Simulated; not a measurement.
**LaReAs (element-swapped structure): how the settings move a single-point run**

Question: which choices in the input matter for LaReAs (element-swapped structure)?

Method: reference: DFT r2SCAN, plane waves, PAW, scalar-relativistic, no spin polarisation.

## (1) The structure to begin with

It takes space group P4/nmm (No. 129, tetragonal). The conventional cell has a = 4.823 Å, b = 4.823 Å, c = 6.991 Å, α = 90.00°, β = 90.00°, γ = 90.00°. Around La (site symmetry -4m2) lie 4 As at 2.95 Å. Around As (site symmetry 4mm) lie 4 La at 2.95 Å and 4 Re at 3.01 Å. Re (site symmetry -4m2) is surrounded by 4 As at 3.01 Å and 4 Re at 3.41 Å.

Structure file:

```
CELL_PARAMETERS angstrom
4.82323 0.00000 0.00000
0.00000 4.82323 0.00000
0.00000 0.00000 6.99102
ATOMIC_POSITIONS crystal
La 0.00000 0.00000 0.00000
La 0.50000 0.50000 0.00000
As 0.00000 0.50000 0.75800
As 0.50000 0.00000 0.24200
Re 0.00000 0.00000 0.50000
Re 0.50000 0.50000 0.50000
```

## (2) Reference

input.yaml

```yaml
crystal:
  lattice:
    - [4.823229, 0.0, 0.0]
    - [0.0, 4.823229, 0.0]
    - [0.0, 0.0, 6.991023]
  atoms:
    - { symbol: La, position: [0.0, 0.0, 0.0] }
    - { symbol: La, position: [0.5, 0.5, 0.0] }
    - { symbol: As, position: [0.0, 0.5, 0.758] }
    - { symbol: As, position: [0.5, 0.0, 0.242] }
    - { symbol: Re, position: [0.0, 0.0, 0.5] }
    - { symbol: Re, position: [0.5, 0.5, 0.5] }
  symmetry: { tolerance: 0.0003 }
kpoints:
  mp_grid: { grid: [4, 4, 3], shift: [0, 0, 0] }
magnetization:
  spin_polarized: false
scf:
  occupations: { method: fermi_dirac }
hamiltonian:
  pseudopotentials: { kind: paw }
  xc: r2scan
basis:
  ecutwfc: 500
output:
  forces: true
  stress: true
  eigenvalues: true
  write_density: true
  write_potential: true
  elf: true
  volumetric_format: npy
```

Launch:

```bash
$ dft run input.yaml --threads 1 --pin off --max-ram 2560MiB --backend cpu --events-out ev --progress --plain --runs-dir out
```

What it wrote (excerpt; [...] marks lines left out):

```text
Warning: RAYON_NUM_THREADS=1 ignored (pool sized by the plan → 1); use --threads N
[...]
Pseudopotentials: kind: paw
Pseudopotential: La, paw, valence charge 11, recommended cutoff 500 eV (meta_gga), La.paw
Pseudopotential: As, paw, valence charge 15, recommended cutoff 500 eV (meta_gga), As.paw
Pseudopotential: Re, paw, valence charge 15, recommended cutoff 500 eV (meta_gga), Re.paw
Functional definition: r2SCAN
[...]
Crystal: 6 atoms, lattice volume = 162.636 Å³
Basis set: ecut = 500 eV, 4161 PW (Γ), exchange–correlation on 144×144×216 points (64 copies of the dense FFT grid, shifted against one another)
Bands: 50, of which v1, the nominal top of the filled ones, is band 41 counted from 1 (40 counted from 0)
Symmetry: 16 space group operations
Space group: P4/nmm (ITA 129), of the structure as read, at distance tolerance 1.6e-3 Å
k-points: 12 of 48
[...]
SCF iter   1: F=—  HF=-44014.005016 eV  |F-HF|=—  |Δ(HF+E_count)|=         —  Δρ=1.75e-2  dr2=2.10e0  dr2_τ=1.11e-1  ethr=1.77e-3  ⟨swp⟩=7.3  Hψ=2358  notcnv=0
[...]
SCF iter  10: F=-44014.093985 eV  HF=-44014.093985 eV  |F-HF|=2.39e-8  |Δ(HF+E_count)|=   3.67e-7  Δρ=4.74e-6  dr2=4.35e-8  dr2_τ=3.37e-9  ethr=1.22e-10  ⟨swp⟩=11.7  Hψ=5013  notcnv=0
[...]
SCF converged after 10 iterations
Free energy (F): -44014.093985 eV
[...]
E sigma→0 (E₀):  -44013.919013 eV
Entropy (-TS):   -0.349944 eV (-58.324 meV/atom)
Fermi energy:    11.757006 eV
[...]
--- Forces (eV/Å), atoms counted from 1 ---
  atom   1  La     0.00000000     0.00000000    -0.00000000
  atom   2  La     0.00000000     0.00000000     0.00000000
  atom   3  As     0.00000000     0.00000000    -4.08481617
  atom   4  As     0.00000000     0.00000000     4.08481617
  atom   5  Re     0.00000000     0.00000000     0.00000000
  atom   6  Re     0.00000000     0.00000000     0.00000000
[...]
--- Stress (GPa, compression-positive) ---
       -9.210176       0.000000       0.000000
        0.000000      -9.210176       0.000000
        0.000000       0.000000     -16.492123
  P = ⅓ Tr σ = -11.6375 GPa (-116.375 kbar)
--- Band table (eV; the first three rows and the last of 12) ---
[...]
```

Wall time 23 s (1 thread of Arm Neoverse V1, shared host); peak memory 0.76 GiB.

## (3) Changing settings: mp_grid.shift [0.5, 0.5, 0.5]

Edit input.yaml of step 2 so:

```diff
@@ -14,3 +14,3 @@
 kpoints:
-  mp_grid: { grid: [4, 4, 3], shift: [0, 0, 0] }
+  mp_grid: { grid: [4, 4, 3], shift: [0.5, 0.5, 0.5] }
 magnetization:
@@ -28,5 +28 @@
   eigenvalues: true
-  write_density: true
-  write_potential: true
-  elf: true
-  volumetric_format: npy
```

Launch:

```bash
$ dft run input.yaml --threads 1 --pin off --max-ram 2560MiB --backend cpu --events-out ev --progress --plain --runs-dir out
```

What it wrote (excerpt; [...] marks lines left out):

```text
Warning: RAYON_NUM_THREADS=1 ignored (pool sized by the plan → 1); use --threads N
[...]
Pseudopotentials: kind: paw
Pseudopotential: La, paw, valence charge 11, recommended cutoff 500 eV (meta_gga), La.paw
Pseudopotential: As, paw, valence charge 15, recommended cutoff 500 eV (meta_gga), As.paw
Pseudopotential: Re, paw, valence charge 15, recommended cutoff 500 eV (meta_gga), Re.paw
Functional definition: r2SCAN
[...]
Crystal: 6 atoms, lattice volume = 162.636 Å³
Basis set: ecut = 500 eV, 4161 PW (Γ), exchange–correlation on 144×144×216 points (64 copies of the dense FFT grid, shifted against one another)
Bands: 50, of which v1, the nominal top of the filled ones, is band 41 counted from 1 (40 counted from 0)
Symmetry: 16 space group operations
Space group: P4/nmm (ITA 129), of the structure as read, at distance tolerance 1.6e-3 Å
k-points: 6 of 48
[...]
SCF iter  10: F=-44014.076538 eV  HF=-44014.076538 eV  |F-HF|=3.08e-8  |Δ(HF+E_count)|=   5.52e-7  Δρ=5.38e-6  dr2=8.17e-8  dr2_τ=2.95e-9  ethr=1.22e-10  ⟨swp⟩=8.2  Hψ=1508  notcnv=0
[...]
SCF converged after 10 iterations
Free energy (F): -44014.076538 eV
[...]
E sigma→0 (E₀):  -44013.900054 eV
Entropy (-TS):   -0.352969 eV (-58.828 meV/atom)
Fermi energy:    11.764568 eV
[...]
--- Forces (eV/Å), atoms counted from 1 ---
  atom   1  La     0.00000000     0.00000000    -0.00000000
  atom   2  La     0.00000000     0.00000000    -0.00000000
  atom   3  As     0.00000000     0.00000000    -4.14415087
  atom   4  As     0.00000000     0.00000000     4.14415087
  atom   5  Re     0.00000000     0.00000000     0.00000000
  atom   6  Re     0.00000000     0.00000000     0.00000000
[...]
--- Stress (GPa, compression-positive) ---
       -9.556619       0.000000       0.000000
        0.000000      -9.556619       0.000000
        0.000000       0.000000     -16.129421
  P = ⅓ Tr σ = -11.7476 GPa (-117.476 kbar)
--- Band table (eV; the first three rows and the last of 6) ---
[...]
```

It took 12 s on 1 thread of Arm Neoverse V1, shared host; peak memory 0.74 GiB.

Changing the k-point mesh moves the energy by +2.9 meV/atom, and the largest force goes from 4.08 to 4.14 eV/Å. Sampling errors of the energy have no fixed sign.

## (4) Variant: eigensolver.kind davidson

Edit input.yaml of step 2 so:

```diff
@@ -19,2 +19,3 @@
   occupations: { method: fermi_dirac }
+  eigensolver: { kind: davidson }
 hamiltonian:
@@ -28,5 +29 @@
   eigenvalues: true
-  write_density: true
-  write_potential: true
-  elf: true
-  volumetric_format: npy
```

Launch:

```bash
$ dft run input.yaml --threads 1 --pin off --max-ram 2560MiB --backend cpu --events-out ev --progress --plain --runs-dir out
```

What it wrote (excerpt; [...] marks lines left out):

```text
Warning: RAYON_NUM_THREADS=1 ignored (pool sized by the plan → 1); use --threads N
[...]
Pseudopotentials: kind: paw
Pseudopotential: La, paw, valence charge 11, recommended cutoff 500 eV (meta_gga), La.paw
Pseudopotential: As, paw, valence charge 15, recommended cutoff 500 eV (meta_gga), As.paw
Pseudopotential: Re, paw, valence charge 15, recommended cutoff 500 eV (meta_gga), Re.paw
Functional definition: r2SCAN
[...]
Crystal: 6 atoms, lattice volume = 162.636 Å³
Basis set: ecut = 500 eV, 4161 PW (Γ), exchange–correlation on 144×144×216 points (64 copies of the dense FFT grid, shifted against one another)
Bands: 50, of which v1, the nominal top of the filled ones, is band 41 counted from 1 (40 counted from 0)
Symmetry: 16 space group operations
Space group: P4/nmm (ITA 129), of the structure as read, at distance tolerance 1.6e-3 Å
k-points: 12 of 48
[...]
SCF iter  12: F=-44014.093985 eV  HF=-44014.093985 eV  |F-HF|=1.63e-8  |Δ(HF+E_count)|=   3.42e-8  Δρ=2.21e-6  dr2=1.99e-8  dr2_τ=3.77e-9  ethr=4.69e-10  ⟨swp⟩=4.7  Hψ=1404  notcnv=0  defer=1
[...]
SCF converged after 12 iterations
Free energy (F): -44014.093985 eV
[...]
E sigma→0 (E₀):  -44013.919010 eV
Entropy (-TS):   -0.349950 eV (-58.325 meV/atom)
Fermi energy:    11.757010 eV
[...]
--- Forces (eV/Å), atoms counted from 1 ---
  atom   1  La     0.00000000     0.00000000    -0.00000000
  atom   2  La     0.00000000     0.00000000     0.00000000
  atom   3  As     0.00000000     0.00000000    -4.08482502
  atom   4  As     0.00000000     0.00000000     4.08482502
  atom   5  Re     0.00000000     0.00000000    -0.00000000
  atom   6  Re     0.00000000     0.00000000     0.00000000
[...]
--- Stress (GPa, compression-positive) ---
       -9.210119       0.000000       0.000000
        0.000000      -9.210119       0.000000
        0.000000       0.000000     -16.492114
  P = ⅓ Tr σ = -11.6375 GPa (-116.375 kbar)
--- Band table (eV; the first three rows and the last of 12) ---
[...]
```

Wall time 28 s (1 thread of Arm Neoverse V1, shared host); peak memory 0.78 GiB.

With the changed solver the energy agrees within 0.5 meV/atom.

## (5) Changed: eigensolver.kind davidson, xc revpbe

Edit input.yaml of step 2 so:

```diff
@@ -19,5 +19,6 @@
   occupations: { method: fermi_dirac }
+  eigensolver: { kind: davidson }
 hamiltonian:
   pseudopotentials: { kind: paw }
-  xc: r2scan
+  xc: revpbe
 basis:
@@ -28,5 +29 @@
   eigenvalues: true
-  write_density: true
-  write_potential: true
-  elf: true
-  volumetric_format: npy
```

Launch:

```bash
$ dft run input.yaml --threads 1 --pin off --max-ram 2560MiB --backend cpu --events-out ev --progress --plain --runs-dir out
```

What it wrote (excerpt; [...] marks lines left out):

```text
Warning: RAYON_NUM_THREADS=1 ignored (pool sized by the plan → 1); use --threads N
[...]
Pseudopotentials: kind: paw
Pseudopotential: La, paw, valence charge 11, recommended cutoff 420 eV (normal), La.paw
Pseudopotential: As, paw, valence charge 15, recommended cutoff 420 eV (normal), As.paw
Pseudopotential: Re, paw, valence charge 15, recommended cutoff 420 eV (normal), Re.paw
Functional definition: revPBE
[...]
Crystal: 6 atoms, lattice volume = 162.636 Å³
Basis set: ecut = 500 eV, 4161 PW (Γ), exchange–correlation on 72×72×108 points (8 copies of the dense FFT grid, shifted against one another)
Bands: 50, of which v1, the nominal top of the filled ones, is band 41 counted from 1 (40 counted from 0)
Symmetry: 16 space group operations
Space group: P4/nmm (ITA 129), of the structure as read, at distance tolerance 1.6e-3 Å
k-points: 12 of 48
[...]
SCF converged after 9 iterations
Free energy (F): -43983.468335 eV
[...]
E sigma→0 (E₀):  -43983.278457 eV
Entropy (-TS):   -0.379755 eV (-63.293 meV/atom)
Fermi energy:    11.770637 eV
[...]
--- Forces (eV/Å), atoms counted from 1 ---
  atom   1  La     0.00000000     0.00000000     0.00000000
  atom   2  La     0.00000000     0.00000000     0.00000000
  atom   3  As     0.00000000     0.00000000    -3.96541625
  atom   4  As     0.00000000     0.00000000     3.96541625
  atom   5  Re     0.00000000     0.00000000    -0.00000000
  atom   6  Re     0.00000000     0.00000000     0.00000000
[...]
--- Stress (GPa, compression-positive) ---
       -7.046361       0.000000       0.000000
        0.000000      -7.046361       0.000000
        0.000000       0.000000     -13.806273
  P = ⅓ Tr σ = -9.2997 GPa (-92.997 kbar)
--- Band table (eV; the first three rows and the last of 12) ---
[...]
```

Run time: 14 s. Hardware: 1 thread of Arm Neoverse V1, shared host; peak memory 0.49 GiB.

A change of functional puts the total energy on another scale; the pressure goes from -11.6 to -9.3 GPa and the largest force goes from 4.08 to 3.97 eV/Å. At this fixed cell a higher pressure means that this functional prefers a larger volume than the reference.

## (6) Changing settings: dr2_threshold 1.0e-06

Edit input.yaml of step 2 so:

```diff
@@ -19,2 +19,3 @@
   occupations: { method: fermi_dirac }
+  convergence: { dr2_threshold: 1.0e-06 }
 hamiltonian:
@@ -28,5 +29 @@
   eigenvalues: true
-  write_density: true
-  write_potential: true
-  elf: true
-  volumetric_format: npy
```

Launch:

```bash
$ dft run input.yaml --threads 1 --pin off --max-ram 2560MiB --backend cpu --events-out ev --progress --plain --runs-dir out
```

What it wrote (excerpt; [...] marks lines left out):

```text
Warning: scf.convergence.dr2_threshold = 1e-6 eV is looser than this run's default, which is 1e-7 eV or tighter. The error in the forces grows as the threshold's square root, so leave the key out unless less accurate forces are enough
Warning: output.stress: scf.convergence.dr2_threshold = 1e-6 eV is looser than the 6e-10 eV advised for a printed stress (1e-10 eV for each atom of the cell: 6). What an SCF threshold leaves in a stress goes as its square root, and in the free energy as the threshold itself, and one [...]
Warning: RAYON_NUM_THREADS=1 ignored (pool sized by the plan → 1); use --threads N
[...]
Pseudopotentials: kind: paw
Pseudopotential: La, paw, valence charge 11, recommended cutoff 500 eV (meta_gga), La.paw
Pseudopotential: As, paw, valence charge 15, recommended cutoff 500 eV (meta_gga), As.paw
Pseudopotential: Re, paw, valence charge 15, recommended cutoff 500 eV (meta_gga), Re.paw
Functional definition: r2SCAN
[...]
Crystal: 6 atoms, lattice volume = 162.636 Å³
Basis set: ecut = 500 eV, 4161 PW (Γ), exchange–correlation on 144×144×216 points (64 copies of the dense FFT grid, shifted against one another)
[...]
Symmetry: 16 space group operations
Space group: P4/nmm (ITA 129), of the structure as read, at distance tolerance 1.6e-3 Å
k-points: 12 of 48
[...]
SCF iter   1: F=—  HF=-44014.005016 eV  |F-HF|=—  |Δ(HF+E_count)|=         —  Δρ=1.75e-2  dr2=2.10e0  dr2_τ=1.11e-1  ethr=1.77e-3  ⟨swp⟩=7.3  Hψ=2358  notcnv=0
[...]
SCF iter   9: F=-44014.093985 eV  HF=-44014.093985 eV  |F-HF|=6.81e-8  |Δ(HF+E_count)|=   5.33e-6  Δρ=1.53e-5  dr2=6.12e-7  dr2_τ=3.65e-8  ethr=1.22e-9  ⟨swp⟩=10.4  Hψ=2865  notcnv=0
[...]
SCF converged after 9 iterations
Free energy (F): -44014.093985 eV
[...]
E sigma→0 (E₀):  -44013.919014 eV
Entropy (-TS):   -0.349942 eV (-58.324 meV/atom)
Fermi energy:    11.756949 eV
[...]
--- Forces (eV/Å), atoms counted from 1 ---
  atom   1  La     0.00000000     0.00000000     0.00000000
  atom   2  La     0.00000000     0.00000000     0.00000000
  atom   3  As     0.00000000     0.00000000    -4.08486892
  atom   4  As     0.00000000     0.00000000     4.08486892
  atom   5  Re     0.00000000     0.00000000     0.00000000
  atom   6  Re    -0.00000000     0.00000000    -0.00000000
[...]
--- Stress (GPa, compression-positive) ---
       -9.209268       0.000000       0.000000
        0.000000      -9.209268       0.000000
        0.000000       0.000000     -16.492193
  P = ⅓ Tr σ = -11.6369 GPa (-116.369 kbar)
--- Band table (eV; the first three rows and the last of 12) ---
[...]
```

Wall time 19 s (1 thread of Arm Neoverse V1, shared host); peak memory 0.76 GiB.

Same state: the changed convergence setting leaves the energy within 0.5 meV/atom.

## (7) Comparison

| run | ending | energy change | pressure (GPa) | gap (eV) | force (eV/Å) | cycles | time |
| --- | --- | --- | --- | --- | --- | --- | --- |
| reference | converged | 0 | -11.6 | 0.00 | 4.08 | 10 | 23 s |
| 1: mp_grid.shift [0.5, 0.5, 0.5] | converged | +2.9 meV/atom | -11.7 | 0.00 | 4.14 | 10 | 12 s |
| 2: eigensolver.kind davidson | converged | 0.0 meV/atom | -11.6 | 0.00 | 4.08 | 12 | 28 s |
| 3: eigensolver.kind davidson, xc revpbe | converged | not comparable | -9.3 | 0.00 | 3.97 | 9 | 14 s |
| 4: dr2_threshold 1.0e-06 | converged | 0.0 meV/atom | -11.6 | 0.00 | 4.08 | 9 | 19 s |

Times don't compare one to one where runs were asked for different outputs or read a saved state (see the inputs); cycles may leave out searches for a lower state.

Residual by cycle in the longest SCF loop of each run; runs are numbered as in the table. The quantity is the density residual dr2, in eV.

| cycle | reference | run 1 | run 2 | run 3 | run 4 |
| --- | --- | --- | --- | --- | --- |
| 1 | 2.1 | 2.33 | 2.09 | 0.0984 | 2.1 |
| 2 | 0.744 | 0.826 | 0.655 | 0.029 | 0.744 |
| 3 | 0.0593 | 0.0864 | 0.0519 | 0.00381 | 0.0593 |
| 4 | 0.00625 | 0.0124 | 0.00533 | 5.9e-4 | 0.00625 |
| 5 | 0.00208 | 0.00372 | 0.00222 | 2.0e-4 | 0.00208 |
| 6 | 5.1e-4 | 4.8e-4 | 0.00116 | 1.9e-5 | 5.1e-4 |
| 7 | 4.1e-5 | 1.0e-4 | 9.1e-5 | 5.6e-6 | 4.1e-5 |
| 8 | 3.2e-6 | 5.9e-6 | 4.8e-5 | 4.1e-7 | 3.2e-6 |
| 9 | 6.0e-7 | 8.9e-7 | 5.8e-6 | 7.5e-8 | 6.1e-7 |
| 10 | 4.3e-8 | 8.2e-8 | 1.5e-6 | - | - |
| 11 | - | - | 3.9e-7 | - | - |
| 12 | - | - | 2.0e-8 | - | - |

What this shows: Of the converged runs whose energies compare with the reference's, «mp_grid.shift [0.5, 0.5, 0.5]» moves the energy most (+2.9 meV/atom). The pressure spans -11.7 to -9.3 GPa over the reference and the converged variants. Of the variants the dearest is «eigensolver.kind davidson» (28 s), the cheapest «mp_grid.shift [0.5, 0.5, 0.5]» (12 s), on a shared host. The reference has no spin polarisation; with Re present, a magnetic state may lie lower.

The reference is no final answer either: its mesh is coarse for a cell with so small a gap or none; the cell is far from equilibrium (-12 GPa, forces up to 4.1 eV/Å), so its values aren't those of the relaxed material; the structure is made up and not relaxed.
